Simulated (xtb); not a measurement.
# SiNH2SF2 (SMILES N[Si](F)(F)[S]) at GFN1-xTB

Aim: ionisation and attachment energies of SiNH2SF2. 

The calculation is run with xtb 6.7.1.

4 further runs of the same task are left out: 4 set aside as unsound or not needed.

### Step 1. The system as given

SiNH2SF2: 7 atoms, total charge 0, spin state doublet. As SMILES, `N[Si](F)(F)[S]`. Geometry: optimised at GFN1-xTB. This is one conformer, not always the lowest.

Bond lengths: N1–Si2 1.756 Å, Si2–F3 1.590 Å, Si2–F4 1.590 Å, Si2–S5 2.032 Å, N1–H6 1.007 Å, N1–H7 1.007 Å. Angles: N1–Si2–F3 104.7°, N1–Si2–F4 104.7°, N1–Si2–S5 106.5°, F3–Si2–F4 105.3°, F3–Si2–S5 117.1°, F4–Si2–S5 117.1°, Si2–N1–H6 123.3°, Si2–N1–H7 123.3°, H6–N1–H7 109.9°.

### Step 2. Charged excitations at GFN1-xTB

Input file .CHRG:

```
0
```

Input file .UHF:

```
1
```

Input file mol.coord:

```
$coord
     -1.096815939994      1.072703034644      1.247540495694  n
      0.732911380175     -0.909676361872     -0.685384768141  si
      3.032689176583     -1.760506652224      1.052445170588  f
     -0.942444212873     -3.377923242291     -1.051556999309  f
      1.577222115396      1.115221872448     -3.836767642611  s
     -2.946782226958      1.403197236580      0.951231439353  h
     -0.356818086852      2.456984112716      2.322492304426  h
$end
```

Launch:

```bash
$ xtb --gfn 1 --acc 1 --vipea -P 1 -- mol.coord > mol.out
```

The program printed:

```text
* xtb version 6.7.1
   ID    Z sym.   atoms
    1    7 n      1
    2   14 si     2
    3    9 f      3, 4
    4   16 s      5
    5    1 h      6, 7

           -------------------------------------------------
          |                Calculation Setup                |
           -------------------------------------------------

          program call               : xtb --gfn 1 --acc 1 --vipea -P 1 -- mol.coord
          coordinate file            : mol.coord
          omp threads                :                     1

           -------------------------------------------------
          |                 G F N 1 - x T B                 |
           -------------------------------------------------

      * Hamiltonian:
        H0-scaling (s, p, d)           1.850000    2.250000    2.000000
        zeta-weighting                 0.000000
      * Dispersion:
        s8                             2.400000
        a1                             0.630000
        a2                             5.000000
        s9                             0.000000
      * Repulsion:
        kExp                           1.500000
        rExp                           1.000000
      * Coulomb:
        alpha                          2.000000
        third order                    atomic
        anisotropic                    false
      * Halogen bond correction:
        rad-scale                      1.300000
        damping                        0.440000

          ...................................................
          :                      SETUP                      :
          :.................................................:
          :  # basis functions                  36          :
          :  # atomic orbitals                  34          :
          :  # shells                           16          :
          :  # electrons                        31          :
          :  # halogen bonds                     0          :
          :  max. iterations                   250          :
          :  Hamiltonian                  GFN1-xTB          :
          :  restarted?                      false          :
          :  GBSA solvation                  false          :
          :  PC potential                    false          :
          :  electronic temp.          300.0000000     K    :
          :  accuracy                    1.0000000          :
          :  -> integral cutoff          0.2500000E+02      :
          :  -> integral neglect         0.1000000E-07      :
          :  -> SCF convergence          0.1000000E-05 Eh   :
          :  -> wf. convergence          0.2000000E-04 e    :
          :  Broyden damping             0.4000000          :
          :  net charge                          0          :
          :  unpaired electrons                  1          :
          ...................................................

 iter      E             dE          RMSdq      gap      omega  full diag
   1    -20.3013747 -0.203014E+02  0.770E+00    6.80       0.0  T
   2    -20.3115969 -0.102222E-01  0.554E+00    5.63       1.0  T
   3    -20.3206026 -0.900569E-02  0.355E+00    7.20       1.0  T
   4    -20.3592482 -0.386457E-01  0.159E+00    6.69       1.0  T
   5    -20.3822491 -0.230008E-01  0.612E-01    6.97       1.0  T
   6    -20.3847013 -0.245224E-02  0.261E-01    7.13       1.0  T
   7    -20.3848827 -0.181419E-03  0.244E-01    7.05       1.0  T
   8    -20.3854616 -0.578875E-03  0.781E-03    7.10       4.8  T
   9    -20.3854620 -0.394160E-06  0.712E-03    7.09       5.3  T
  10    -20.3854624 -0.362786E-06  0.287E-03    7.09      13.2  T
  11    -20.3854625 -0.848787E-07  0.188E-04    7.09     201.0  T
  12    -20.3854625 -0.220449E-09  0.102E-04    7.09     370.9  T

   *** convergence criteria satisfied after 12 iterations ***

         #    Occupation            Energy/Eh            Energy/eV
      -------------------------------------------------------------
         1        2.0000           -0.8397872             -22.8518
       ...           ...                  ...                  ...
        10        2.0000           -0.5258134             -14.3081
        11        2.0000           -0.5127949             -13.9539
        12        2.0000           -0.5113989             -13.9159
        13        2.0000           -0.4681292             -12.7384
        14        2.0000           -0.4441200             -12.0851
        15        1.9986           -0.4194199             -11.4130
        16        1.0014           -0.4069573             -11.0739 (HOMO)
        17                         -0.1462923              -3.9808 (LUMO)
        18                         -0.1175571              -3.1989
        19                         -0.1090140              -2.9664
        20                         -0.0708706              -1.9285
        21                         -0.0638775              -1.7382
       ...                                ...                  ...
        34                          1.1642460              31.6807
      -------------------------------------------------------------
                  HL-Gap            0.2606650 Eh            7.0931 eV
             Fermi-level           -0.3449067 Eh           -9.3854 eV

 SCC (total)                   0 d,  0 h,  0 min,  0.040 sec
 SCC setup                      ...        0 min,  0.000 sec (  0.375%)
 Dispersion                     ...        0 min,  0.000 sec (  0.136%)
 classical contributions        ...        0 min,  0.000 sec (  0.058%)
 integral evaluation            ...        0 min,  0.006 sec ( 14.700%)
 iterations                     ...        0 min,  0.025 sec ( 62.332%)
 molecular gradient             ...        0 min,  0.008 sec ( 21.277%)
 printout                       ...        0 min,  0.000 sec (  1.028%)

         :::::::::::::::::::::::::::::::::::::::::::::::::::::
         ::                     SUMMARY                     ::
         :::::::::::::::::::::::::::::::::::::::::::::::::::::
         :: total energy             -20.290314442188 Eh    ::
         :: gradient norm              0.000021487145 Eh/a0 ::
         :: HOMO-LUMO gap              7.093055275287 eV    ::
         ::.................................................::
         :: SCC energy               -20.385462456846 Eh    ::
         :: -> electrostatic           0.041054434439 Eh    ::
         :: repulsion energy           0.097442136864 Eh    ::
         :: dispersion energy         -0.002294122207 Eh    ::
         :: halogen bond corr.         0.000000000000 Eh    ::
         :: add. restraining           0.000000000000 Eh    ::
         :: total charge               0.000000000000 e     ::
         :::::::::::::::::::::::::::::::::::::::::::::::::::::

           -------------------------------------------------
          |        vertical delta SCC IP calculation        |
           -------------------------------------------------

 iter      E             dE          RMSdq      gap      omega  full diag
   1    -19.7941722 -0.197942E+02  0.273E+00    0.34       0.0  T
   2    -19.5595930  0.234579E+00  0.496E+00    0.89       1.0  T
   3    -19.7432876 -0.183695E+00  0.292E+00    0.13       1.0  T
   4    -19.8237815 -0.804939E-01  0.131E+00    0.24       1.0  T
   5    -19.8379021 -0.141206E-01  0.578E-01    0.26       1.0  T
   6    -19.8395122 -0.161014E-02  0.251E-01    0.29       1.0  T
   7    -19.8395870 -0.747880E-04  0.217E-01    0.27       1.0  T
   8    -19.8397951 -0.208098E-03  0.183E-01    0.30       1.0  T
   9    -19.8402104 -0.415278E-03  0.229E-02    0.29       1.6  T
  10    -19.8402146 -0.419856E-05  0.142E-02    0.29       2.7  T
  11    -19.8402172 -0.258985E-05  0.141E-03    0.29      26.9  T
  12    -19.8402172 -0.246042E-07  0.119E-04    0.29     318.8  T
  13    -19.8402172 -0.149530E-09  0.250E-05    0.29    1511.4  T
     SCC iter.                  ...        0 min,  0.008 sec
     gradient                   ...        0 min,  0.008 sec
------------------------------------------------------------------------
empirical IP shift (eV):    4.8455
delta SCC IP (eV):    9.9914
------------------------------------------------------------------------
           -------------------------------------------------
          |        vertical delta SCC EA calculation        |
           -------------------------------------------------

 iter      E             dE          RMSdq      gap      omega  full diag
   1    -20.5680453 -0.205680E+02  0.528E+00    7.86       0.0  T
   2    -20.6287566 -0.607113E-01  0.192E+00    5.83       1.0  T
   3    -20.6378708 -0.911423E-02  0.219E+00    6.16       1.0  T
   4    -20.6573023 -0.194315E-01  0.111E+00    5.94       1.0  T
   5    -20.6582904 -0.988126E-03  0.370E-01    5.81       1.0  T
   6    -20.6583097 -0.193131E-04  0.105E-01    5.82       1.0  T
   7    -20.6583537 -0.439563E-04  0.822E-03    5.86       4.6  T
   8    -20.6583540 -0.289866E-06  0.514E-03    5.85       7.3  T
   9    -20.6583542 -0.223134E-06  0.930E-04    5.85      40.7  T
  10    -20.6583542 -0.323649E-08  0.600E-04    5.85      63.0  T
  11    -20.6583542 -0.359764E-08  0.323E-05    5.85    1169.0  T
  12    -20.6583542 -0.113509E-10  0.592E-07    5.85   63845.2  T
     SCC iter.                  ...        0 min,  0.006 sec
     gradient                   ...        0 min,  0.008 sec
------------------------------------------------------------------------
empirical EA shift (eV):    4.8455
delta SCC EA (eV):    2.5803
------------------------------------------------------------------------
           -------------------------------------------------
          |                Property Printout                |
           -------------------------------------------------

    * Orbital Energies and Occupations

         #    Occupation            Energy/Eh            Energy/eV
      -------------------------------------------------------------
         1        2.0000           -0.6074673             -16.5300
       ...           ...                  ...                  ...
         4        2.0000           -0.5275867             -14.3564
         5        2.0000           -0.3540660              -9.6346
         6        2.0000           -0.3426203              -9.3232
         7        2.0000           -0.3308339              -9.0024
         8        2.0000           -0.3267968              -8.8926
         9        2.0000           -0.3214237              -8.7464
        10        2.0000           -0.3128042              -8.5118
        11        2.0000           -0.3012797              -8.1982
        12        2.0000           -0.2856967              -7.7742
        13        2.0000           -0.2192712              -5.9667
        14        2.0000           -0.1892489              -5.1497
        15        2.0000           -0.1523017              -4.1443
        16        2.0000           -0.1416953              -3.8557 (HOMO)
        17                          0.0732229               1.9925 (LUMO)
        18                          0.1145073               3.1159
        19                          0.1265204               3.4428
        20                          0.1701042               4.6288
        21                          0.1892356               5.1494
        22                          0.2682591               7.2997
        23                          0.2749117               7.4807
        24                          0.2767371               7.5304
        25                          0.3095567               8.4235
        26                          0.3129138               8.5148
        27                          0.3717674              10.1163
       ...                                ...                  ...
        34                          1.4103278              38.3770
      -------------------------------------------------------------
                  HL-Gap            0.2149182 Eh            5.8482 eV
             Fermi-level           -0.0342362 Eh           -0.9316 eV

  Mulliken/CM5 charges         n(s)   n(p)   n(d)
     1n    -0.53929 -0.95024   1.410  4.130  0.000
     2si    0.40495  0.34710   0.886  1.519  1.191
     3f    -0.31270 -0.28852   1.775  5.537  0.000
     4f    -0.31271 -0.28853   1.775  5.537  0.000
     5s    -0.54158 -0.50733   1.884  4.672 -0.014
     6h     0.15066  0.34376   0.849  0.000  0.000
     7h     0.15066  0.34376   0.849  0.000  0.000

Wiberg/Mayer (AO) data.
largest (>0.10) Wiberg bond orders for each atom

 ---------------------------------------------------------------------------
     #   Z sym  total        # sym  WBO       # sym  WBO       # sym  WBO
 ---------------------------------------------------------------------------
     1   7 n    3.050 --     2 si   1.071     7 h    0.948     6 h    0.948
     2  14 si   5.241 --     5 s    1.907     3 f    1.108     4 f    1.108
                             1 n    1.071
     3   9 f    1.187 --     2 si   1.108
     4   9 f    1.187 --     2 si   1.108
     5  16 s    2.054 --     2 si   1.907
     6   1 h    0.987 --     1 n    0.948
     7   1 h    0.987 --     1 n    0.948
 ---------------------------------------------------------------------------

Topologies differ in total number of bonds
Writing topology from bond orders to xtbtopo.mol

 dipole moment from electron density (au)
     X       Y       Z
  -1.4636   0.3905   2.4646  total (Debye):    7.353

           -------------------------------------------------
          | TOTAL ENERGY              -20.563206206928 Eh   |
          | GRADIENT NORM               0.076344848983 Eh/α |
          | HOMO-LUMO GAP               5.848222854905 eV   |
           -------------------------------------------------

------------------------------------------------------------------------
------------------------------------------------------------------------
 total:
 * wall-time:     0 d,  0 h,  0 min,  0.139 sec
 *  cpu-time:     0 d,  0 h,  0 min,  0.083 sec
 * ratio c/w:     0.595 speedup
 SCF:
 * wall-time:     0 d,  0 h,  0 min,  0.079 sec
 *  cpu-time:     0 d,  0 h,  0 min,  0.063 sec
 * ratio c/w:     0.798 speedup
```

Standard error:

```text
normal termination of xtb
```

It took 0.36 s on 1 thread of Intel Xeon at 2.50GHz (Skylake/Cascade Lake), shared host.

### Step 3. Outcome

At GFN1-xTB:

| quantity | value |
| --- | --- |
| total energy | -20.29031 Eh |
| dispersion energy | -6.02 kJ/mol |
| vertical ionisation energy (program's own) | 9.99 eV |
| vertical electron affinity (program's own) | 2.58 eV |
